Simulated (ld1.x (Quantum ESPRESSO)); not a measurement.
# A TM potential for calcium, from input to tests

Aim: build the potential from the settings below, then test how well it stands in for the atom: other configurations, scattering, ghost states and the plane-wave cutoff that it needs.

The numbers are computed with ld1.x (Quantum ESPRESSO) 7.5 (PBE, scalar-relativistic, spin-unpolarised reference atom).

### Step 1. The atom and the settings

The settings as typed:

```
element                 : calcium (Ca, Z = 20)
type                    : norm-conserving Troullier–Martins (Kleinman–Bylander form)
frozen core             : [Ar]
valence charge          : 2
reference configuration : 3d0 4s1.5 4p0 (charge +0.5)
partial waves           : 4s (bound): rc 2.40 bohr; 4p (bound, empty): rc 3.80 bohr; 3d (bound, empty): rc 1.70 bohr
local potential         : all-electron potential smoothed inside 1.50 bohr (lloc = -1)
core correction         : a·sin(br)/r model core inside 0.95 bohr
```

An earlier all-electron run gives the scale for the radii.

All-electron outer shells of the reference configuration (PBE, scalar-relativistic, ld1.x):

| shell | level (eV) | outermost node (bohr) | outermost maximum (bohr) |
| --- | --- | --- | --- |
| 3s | -50.36 | 0.45 | 0.99 |
| 3p | -31.26 | 0.42 | 1.04 |
| 4s | -6.28 | 1.42 | 3.29 |
| 3d | -4.97 | – | 1.26 |
| 4p | -3.58 | 1.61 | 4.07 |

### Step 2. Generation

Ca.in

```
 &input
   title='Ca', zed=20., rel=1, dft='PBE', iswitch=3,
   config='[Ar] 3d0 4s1.5 4p0',
   nld=3, rlderiv=4.10, eminld=-2.0, emaxld=5.0, deld=0.02
 /
 &inputp
   pseudotype=2, tm=.true., lloc=-1, rcloc=1.50,
   nlcc=.true., rcore=0.95,
   file_pseudopw='Ca.UPF', file_wfcaegen='ae.wfc', file_wfcncgen='nc.wfc', file_beta='beta', file_chi='chi'
 /
3
4S  1  0   1.50   0.00  2.40  2.40  0.0
4P  2  1   0.00   0.00  3.80  3.80  0.0
3D  3  2   0.00   0.00  1.70  1.70  0.0
 &test
   configts(1)='3d0 4s1.5 4p0'
 /
```

The run is started by

```console
ld1.x < Ca.in > Ca.out
```

What the program wrote to Ca.out (without the banner and most projector matrices):

```text
     Program LD1 v.7.5
     --------------------------- All-electron run ----------------------------

     Ca
     scalar relativistic calculation

     atomic number is 20.00
     dft =PBE   lsd =0 sic =0 latt =0  beta=0.20 tr2=1.0E-14
     Exchange-correlation= PBE
                           (   1   4   3   4   0   0   0)
     mesh =1169 r(mesh) =  99.90979 a.u. xmin = -7.00 dx = 0.01250
     1 Ry =  13.60569312 eV, c = 137.03599908

     n l     nl                  e(Ry)          e(Ha)          e(eV)
     1 0     1S 1( 2.00)      -290.5203      -145.2602     -3952.7301
     2 0     2S 1( 2.00)       -30.6988       -15.3494      -417.6779
     2 1     2P 1( 6.00)       -24.8460       -12.4230      -338.0469
     3 0     3S 1( 2.00)        -3.7012        -1.8506       -50.3579
     3 1     3P 1( 6.00)        -2.2978        -1.1489       -31.2638
     3 2     3D 1( 0.00)        -0.3654        -0.1827        -4.9716
     4 0     4S 1( 1.50)        -0.4617        -0.2308        -6.2815
     4 1     4P 1( 0.00)        -0.2628        -0.1314        -3.5762

     final scf error:  4.3E-15 reached in  24 iterations

     Etot =   -1360.468290 Ry,    -680.234145 Ha,  -18510.114061 eV

     Ekin =    1369.726605 Ry,     684.863302 Ha,   18636.079844 eV
     Encl =   -3226.571160 Ry,   -1613.285580 Ha,  -43899.737045 eV
     Eh   =     568.188426 Ry,     284.094213 Ha,    7730.597359 eV
     Exc  =     -71.812161 Ry,     -35.906080 Ha,    -977.054219 eV

     normalization and overlap integrals

     s(1S/1S) =  1.000000  <r> =   0.0768  <r2> =    0.0079  r(max) =   0.0500
     s(2S/2S) =  1.000000  <r> =   0.3643  <r2> =    0.1572  r(max) =   0.2987
     s(2P/2P) =  1.000000  <r> =   0.3278  <r2> =    0.1330  r(max) =   0.2477
     s(3S/3S) =  1.000000  <r> =   1.1555  <r2> =    1.5410  r(max) =   0.9918
     s(3P/3P) =  1.000000  <r> =   1.2694  <r2> =    1.9011  r(max) =   1.0427
     s(3D/3D) =  1.000000  <r> =   2.1318  <r2> =    6.1417  r(max) =   1.2577
     s(4S/4S) =  1.000000  <r> =   3.7932  <r2> =   16.3878  r(max) =   3.2929
     s(4P/4P) =  1.000000  <r> =   4.8013  <r2> =   26.3909  r(max) =   4.0725

     ------------------------ End of All-electron run ------------------------

     --------------------- Generating NC pseudopotential ---------------------

      Generating local potential from pseudized AE potential:
      Matching radius rcloc =   1.5000

      Local pseudo, rcloc= 1.498 Estimated cut-off energy=    10.84 Ry

      Computing core charge for nlcc:

       r > 0.96 : true rho core
       r < 0.96 : rho core = a sin(br)/r    a=   8.51  b=   2.01

      Integrated core pseudo-charge :   9.03

      Wfc   4S  rcut= 2.409  Using Troullier-Martins method

      Wfc   4P  rcut= 3.778  Using Troullier-Martins method

      Wfc   3D  rcut= 1.698  Using Troullier-Martins method

     ------------------- End of pseudopotential generation -------------------

     [... the all-electron block is printed once more ...]


     Computing logarithmic derivative in   4.09816
     Computing logarithmic derivative in   4.09816
     Computing the partial wave expansion
     R is outside the sphere for l=    0 j= 0.00
     R is outside the sphere for l=    1 j= 0.00
     R is outside the sphere for l=    2 j= 0.00

     ---------------------- Testing the pseudopotential ----------------------

     Ca
     scalar relativistic calculation

     atomic number is 20.00   valence charge is  2.00
     dft =PBE   lsd =0 sic =0 latt =0  beta=0.20 tr2=1.0E-14
     mesh =1169 r(mesh) =  99.90979 xmin = -7.00 dx = 0.01250

     n l     nl             e AE (Ry)        e PS (Ry)    De AE-PS (Ry)
     3 2     3D   1( 0.00)       -0.36541       -0.36540       -0.00000
     1 0     4S   1( 1.50)       -0.46168       -0.46168       -0.00000
     2 1     4P   1( 0.00)       -0.26285       -0.26285       -0.00000

     eps = 1.2E-16  iter =  3

     Etot =   -1360.468290 Ry,    -680.234145 Ha,  -18510.114061 eV
     Etotps =   -12.382101 Ry,      -6.191051 Ha,    -168.467071 eV

     Ekin =       0.280044 Ry,       0.140022 Ha,       3.810186 eV
     Encl =      -1.944569 Ry,      -0.972284 Ha,     -26.457204 eV
     Ehrt =       0.533499 Ry,       0.266750 Ha,       7.258626 eV
     Ecxc =     -11.740771 Ry,      -5.870385 Ha,    -159.741324 eV
     (Ecc =     -11.230845 Ry,      -5.615423 Ha,    -152.803437 eV)
     Epseu=       0.489695 Ry,       0.244848 Ha,       6.662645 eV

     ---------------------- End of pseudopotential test ----------------------
```

It took 2 s on 1 thread of AMD EPYC 9R45, shared host. This counts the later configuration tests of the new file too.

Partial waves on a coarse radial grid (AE all-electron, PS pseudo):

| r (bohr) | 4s AE | 4s PS |
| --- | --- | --- |
| 0.190 | 0.1319 | 0.0396 |
| 0.380 | 0.0651 | 0.0760 |
| 0.570 | -0.1371 | 0.1065 |
| 0.760 | -0.2484 | 0.1299 |
| 0.950 | -0.2481 | 0.1471 |
| 1.140 | -0.1724 | 0.1619 |
| 1.330 | -0.0601 | 0.1794 |
| 1.520 | 0.0620 | 0.2056 |
| 1.710 | 0.1781 | 0.2458 |
| 1.900 | 0.2806 | 0.3021 |
| 2.090 | 0.3663 | 0.3695 |
| 2.280 | 0.4350 | 0.4350 |
| 2.470 | 0.4876 | 0.4876 |
| 2.660 | 0.5258 | 0.5258 |
| 2.850 | 0.5517 | 0.5517 |
| 3.040 | 0.5670 | 0.5670 |
| 3.230 | 0.5730 | 0.5730 |
| 3.420 | 0.5710 | 0.5710 |
| 3.610 | 0.5622 | 0.5622 |
| 3.800 | 0.5478 | 0.5478 |
| 3.990 | 0.5289 | 0.5289 |
| 4.180 | 0.5066 | 0.5066 |
| 4.370 | 0.4818 | 0.4818 |
| 4.560 | 0.4555 | 0.4555 |
| 4.750 | 0.4283 | 0.4283 |
| 4.940 | 0.4009 | 0.4009 |

### Step 3. Testing the new file in other configurations

Ca.test.in

```
 &input
   title='Ca', zed=20., rel=1, dft='PBE', iswitch=2,
   config='[Ar] 3d0 4s1.5 4p0'
 /
 &test
   file_pseudo='Ca.UPF', nconf=8,
   configts(1)='3d0 4s1.5 4p0',
   configts(2)='3d0 4s2 4p0',
   configts(3)='3d0 4s1 4p0',
   configts(4)='3d0 4s1 4p1',
   configts(5)='3d0 4s0 4p2',
   configts(6)='3d1 4s1 4p0',
   configts(7)='3d0 4s0 4p1',
   configts(8)='3d0.5 4s1.5 4p0'
 /
```

The run is started by

```console
ld1.x < Ca.test.in > Ca.test.out
```

Ca.test.out, the pseudopotential blocks, each with the warnings that came before it:

```text
     ---------------------- Testing the pseudopotential ----------------------

     Ca
     scalar relativistic calculation

     atomic number is 20.00   valence charge is  2.00
     dft =PBE   lsd =0 sic =0 latt =0  beta=0.20 tr2=1.0E-14
     mesh =1169 r(mesh) =  99.90979 xmin = -7.00 dx = 0.01250

     n l     nl             e AE (Ry)        e PS (Ry)    De AE-PS (Ry)
     3 2     3D   1( 0.00)       -0.36541       -0.36540       -0.00000
     1 0     4S   1( 1.50)       -0.46168       -0.46168       -0.00000
     2 1     4P   1( 0.00)       -0.26285       -0.26285       -0.00000

     eps = 6.2E-17  iter =  3

     Etot =   -1360.468290 Ry,    -680.234145 Ha,  -18510.114061 eV
     Etotps =   -12.382101 Ry,      -6.191051 Ha,    -168.467071 eV

     Ekin =       0.280044 Ry,       0.140022 Ha,       3.810186 eV
     Encl =      -1.944569 Ry,      -0.972284 Ha,     -26.457204 eV
     Ehrt =       0.533499 Ry,       0.266750 Ha,       7.258626 eV
     Ecxc =     -11.740771 Ry,      -5.870385 Ha,    -159.741324 eV
     (Ecc =     -11.230845 Ry,      -5.615423 Ha,    -152.803437 eV)
     Epseu=       0.489695 Ry,       0.244848 Ha,       6.662645 eV

     ---------------------- End of pseudopotential test ----------------------

     ---------------------- Testing the pseudopotential ----------------------

     Ca
     [...]
     n l     nl             e AE (Ry)        e PS (Ry)    De AE-PS (Ry)
     3 2     3D   1( 0.00)       -0.14307       -0.14228       -0.00080
     1 0     4S   1( 2.00)       -0.27681       -0.27682        0.00000
     2 1     4P   1( 0.00)       -0.10309       -0.10312        0.00003

     eps = 7.2E-15  iter =  7

     Etot =   -1360.652303 Ry,    -680.326152 Ha,  -18512.617684 eV
     Etotps =   -12.566113 Ry,      -6.283056 Ha,    -170.970675 eV
     dEtot_ae =      -0.184013 Ry
     dEtot_ps =      -0.184012 Ry,   Delta E=      -0.000001 Ry

     [...]
     ---------------------- End of pseudopotential test ----------------------

     Warning: n=2, l=1 expected 0 nodes, found 1
     ---------------------- Testing the pseudopotential ----------------------

     Ca
     [...]
     n l     nl             e AE (Ry)        e PS (Ry)    De AE-PS (Ry)
     3 2     3D   1( 0.00)       -0.61281       -0.61495        0.00214
     1 0     4S   1( 1.00)       -0.65894       -0.65937        0.00043
     2 1     4P   1( 0.00)       -0.43600       -0.47880        0.04281  !

     eps = 3.3E-15  iter =  6

     Etot =   -1360.188587 Ry,    -680.094293 Ha,  -18506.308499 eV
     Etotps =   -12.102309 Ry,      -6.051154 Ha,    -164.660296 eV
     dEtot_ae =       0.279704 Ry
     dEtot_ps =       0.279793 Ry,   Delta E=      -0.000089 Ry

     [...]
     ---------------------- End of pseudopotential test ----------------------

     ---------------------- Testing the pseudopotential ----------------------

     Ca
     [...]
     n l     nl             e AE (Ry)        e PS (Ry)    De AE-PS (Ry)
     3 2     3D   1( 0.00)       -0.22273       -0.22814        0.00542  !
     1 0     4S   1( 1.00)       -0.32482       -0.32533        0.00051
     2 1     4P   1( 1.00)       -0.14269       -0.14253       -0.00016

     eps = 6.8E-15  iter = 10

     Etot =   -1360.474315 Ry,    -680.237158 Ha,  -18510.196032 eV
     Etotps =   -12.387897 Ry,      -6.193949 Ha,    -168.545930 eV
     dEtot_ae =      -0.006025 Ry
     dEtot_ps =      -0.005796 Ry,   Delta E=      -0.000229 Ry

     [...]
     ---------------------- End of pseudopotential test ----------------------

     BEWARE! Errors in PS-KS equations
     Warning: n=1, l=0 expected 0 nodes, found 1
     Warning: n=3, l=2 expected 0 nodes, found 1
     ---------------------- Testing the pseudopotential ----------------------

     Ca
     [...]
     n l     nl             e AE (Ry)        e PS (Ry)    De AE-PS (Ry)
     3 2     3D   1( 0.00)       -0.29651       -0.29651        0.00000
     1 0     4S   1( 0.00)       -0.36535       -0.36535        0.00000
     2 1     4P   1( 2.00)       -0.17559       -0.17604        0.00045

     eps = 1.5E-22  iter =  7

     Etot =   -1360.288389 Ry,    -680.144194 Ha,  -18507.666378 eV
     Etotps =   -11.582920 Ry,      -5.791460 Ha,    -157.593652 eV
     dEtot_ae =       0.179901 Ry
     dEtot_ps =       0.799182 Ry,   Delta E=      -0.619280 Ry

     [...]
     ---------------------- End of pseudopotential test ----------------------

     ---------------------- Testing the pseudopotential ----------------------

     Ca
     [...]
     n l     nl             e AE (Ry)        e PS (Ry)    De AE-PS (Ry)
     3 2     3D   1( 1.00)       -0.05606       -0.05305       -0.00301
     1 0     4S   1( 1.00)       -0.24372       -0.25132        0.00761  !
     2 1     4P   1( 0.00)       -0.09061       -0.09455        0.00394

     eps = 3.9E-15  iter = 18

     Etot =   -1360.484559 Ry,    -680.242280 Ha,  -18510.335414 eV
     Etotps =   -12.389518 Ry,      -6.194759 Ha,    -168.567983 eV
     dEtot_ae =      -0.016269 Ry
     dEtot_ps =      -0.007417 Ry,   Delta E=      -0.008852 Ry

     [...]
     ---------------------- End of pseudopotential test ----------------------

     BEWARE! Errors in PS-KS equations
     ---------------------- Testing the pseudopotential ----------------------

     Ca
     [...]
     n l     nl             e AE (Ry)        e PS (Ry)    De AE-PS (Ry)
     3 2     3D   1( 0.00)       -0.68845       -0.68845        0.00000
     1 0     4S   1( 0.00)       -0.70508       -0.91661        0.21152  !
     2 1     4P   1( 1.00)       -0.48015       -0.48015        0.00000

     eps = 1.6E-29  iter =  3

     Etot =   -1359.964547 Ry,    -679.982274 Ha,  -18503.260290 eV
     Etotps =   -11.710997 Ry,      -5.855499 Ha,    -159.336234 eV
     dEtot_ae =       0.503743 Ry
     dEtot_ps =       0.671104 Ry,   Delta E=      -0.167361 Ry

     [...]
     ---------------------- End of pseudopotential test ----------------------

     ---------------------- Testing the pseudopotential ----------------------

     Ca
     [...]
     n l     nl             e AE (Ry)        e PS (Ry)    De AE-PS (Ry)
     3 2     3D   1( 0.50)       -0.08124       -0.07331       -0.00793  !
     1 0     4S   1( 1.50)       -0.25267       -0.25493        0.00227
     2 1     4P   1( 0.00)       -0.09176       -0.09358        0.00182

     eps = 2.5E-15  iter = 15

     Etot =   -1360.574926 Ry,    -680.287463 Ha,  -18511.564909 eV
     Etotps =   -12.485206 Ry,      -6.242603 Ha,    -169.869880 eV
     dEtot_ae =      -0.106635 Ry
     dEtot_ps =      -0.103105 Ry,   Delta E=      -0.003531 Ry

     [...]
     ---------------------- End of pseudopotential test ----------------------
```

2 tests gave no usable energy difference (3d0 4s0 4p2; 3d0 4s0 4p1).

Excitation and ionisation energies from 3d0 4s1.5 4p0, with the error of the potential. A star marks tests that logged a warning.

| valence configuration | charge | ΔE all-electron (eV) | error AE − PS (meV) |
| --- | --- | --- | --- |
| 3d0 4s2 4p0 | 0 | -2.504 | 0.0 |
| 3d0 4s1 4p0 * | +1 | 3.806 | -1.2 |
| 3d0 4s1 4p1 | 0 | -0.082 | -3.1 |
| 3d1 4s1 4p0 | 0 | -0.221 | -120 |
| 3d0.5 4s1.5 4p0 | 0 | -1.451 | -48 |

### Step 4. Does it scatter like the atom?

Taken from the files of the generation run. The phase is arctan(r·u′/u) with u = r·R, unwrapped, with energies in Ry. A pole is an energy at which the radial function vanishes at the test radius. The pseudo phase is shifted by a multiple of π to meet the all-electron one at the reference energy. Levels narrower than the energy grid can be missing from the poles. The last column is the largest difference on the grid between −1 and +1 Ry.

| channel | radius (bohr) | reference (Ry) | poles AE | poles PS | window around the reference with phases within 0.05 rad (Ry) | largest difference near zero (rad) |
| --- | --- | --- | --- | --- | --- | --- |
| s | 4.10 | -0.46 | 0.11, 3.29 | 0.10, 2.35 | below 0.8 | 0.069 |
| p | 4.10 | -0.26 | 0.61, 3.85 | -0.65, 0.62, 3.63 | -0.6 to 1.8 | 3.121 |
| d | 4.10 | -0.37 | -0.28, 1.52, 4.66 | -0.28, 1.54, 4.80 | below 2.6 | 0.012 |

Phases (rad) along the scan:

| E (Ry) | p AE | p PS | d AE | d PS |
| --- | --- | --- | --- | --- |
| -2.00 | 1.376 | 4.512 | 1.387 | 1.387 |
| -1.52 | 1.332 | 4.469 | 1.355 | 1.355 |
| -1.04 | 1.248 | 4.381 | 1.295 | 1.295 |
| -0.56 | 0.963 | 0.989 | 1.042 | 1.042 |
| -0.08 | -0.930 | -0.925 | -1.851 | -1.850 |
| 0.40 | -1.496 | -1.491 | -2.848 | -2.836 |
| 0.88 | -1.644 | -1.639 | -4.445 | -4.440 |
| 1.36 | -1.786 | -1.781 | -4.672 | -4.668 |
| 1.84 | -2.266 | -2.313 | -4.781 | -4.776 |
| 2.32 | -4.237 | -4.311 | -4.915 | -4.900 |
| 2.80 | -4.557 | -4.585 | -5.538 | -5.368 |
| 3.28 | -4.651 | -4.672 | -7.511 | -7.433 |
| 3.76 | -4.705 | -4.726 | -7.735 | -7.715 |
| 4.24 | -4.747 | -4.776 | -7.812 | -7.799 |
| 4.72 | -4.794 | -4.846 | -7.860 | -7.847 |

### Step 5. Plane-wave convergence, by spherical Bessel functions

This step uses the generator's waves and projectors in a separate script. Basis: spherical Bessel functions vanishing at 20 bohr, q² up to the cutoff; potential fixed at the reference.

All-electron valence levels (Ry): 4s -0.4617, 4p -0.2628, 3d -0.3654. The lowest levels of each channel (Ry) by cutoff; the last column sums, over occupied levels, occupation times the distance from the level at 400 Ry. A positive value at high cutoff is not a bound level.

| cutoff (Ry) | s #1 | s #2 | p #1 | p #2 | d #1 | f #1 | Σ f·Δε (mRy) |
| --- | --- | --- | --- | --- | --- | --- | --- |
| 8 | -2.0899 | -0.4513 | -0.2628 | -0.0465 | -0.1361 | 0.0172 | 15.5 |
| 10 | -2.7340 | -0.4580 | -0.2628 | -0.0471 | -0.1450 | 0.0172 | 5.5 |
| 12 | -3.1736 | -0.4603 | -0.2628 | -0.0631 | -0.1549 | 0.0172 | 2.1 |
| 15 | -3.4428 | -0.4608 | -0.3082 | -0.2628 | -0.1664 | 0.0172 | 1.4 |
| 18 | -3.6427 | -0.4608 | -0.4269 | -0.2628 | -0.1880 | 0.0172 | 1.2 |
| 21 | -3.7044 | -0.4611 | -0.5109 | -0.2628 | -0.2062 | 0.0172 | 0.8 |
| 25 | -3.7408 | -0.4614 | -0.5882 | -0.2628 | -0.2279 | 0.0172 | 0.4 |
| 30 | -3.7743 | -0.4615 | -0.6268 | -0.2628 | -0.2651 | 0.0172 | 0.3 |
| 400 | -3.8110 | -0.4617 | -0.6542 | -0.2628 | -0.3654 | 0.0172 | 0.0 |

The sum stays within 10 mRy from 10 Ry and within 1 mRy from 21 Ry. The sum leaves out empty levels, which can need more. Ghost test: ghost states, bound below the all-electron valence or empty levels of the same l: s at -51.9 eV, p at -8.9 eV.

### Step 6. Results

| quantity | value |
| --- | --- |
| cutoffs for 10 and 1 mRy, occupied levels | 10 Ry and 21 Ry |
| bound ghosts | s at -51.85 eV, p at -8.90 eV |
| largest test error (AE − PS) | -120 meV, for 3d1 4s1 4p0 (2 tests unsolved) |
| largest phase difference near zero energy, channels read | 3.121 rad |

**Reading.** A bound ghost (s, p) makes it unfit for use: electrons can fall into a state that the atom doesn't have. Close by lies the frozen 3s level (-50.4 eV). By total energies transferability is poor: the largest error is 120 meV on 0.2 eV, for 3d1 4s1 4p0. Of the tests 2 gave no usable energy difference, which is a warning in itself. The potential is soft on the atom at that tolerance: the looser tolerance needs 10 Ry. That counts occupied waves only; other projectors can need more. Near zero energy the largest phase difference among the channels read is 3.12 rad, in the p channel. A step near π is an extra or missing state, not a misfit of shape. The pseudo curves have a pole with no partner nearby in the atom's: p at -0.65 Ry. All of this concerns the isolated atom, not yet a solid.
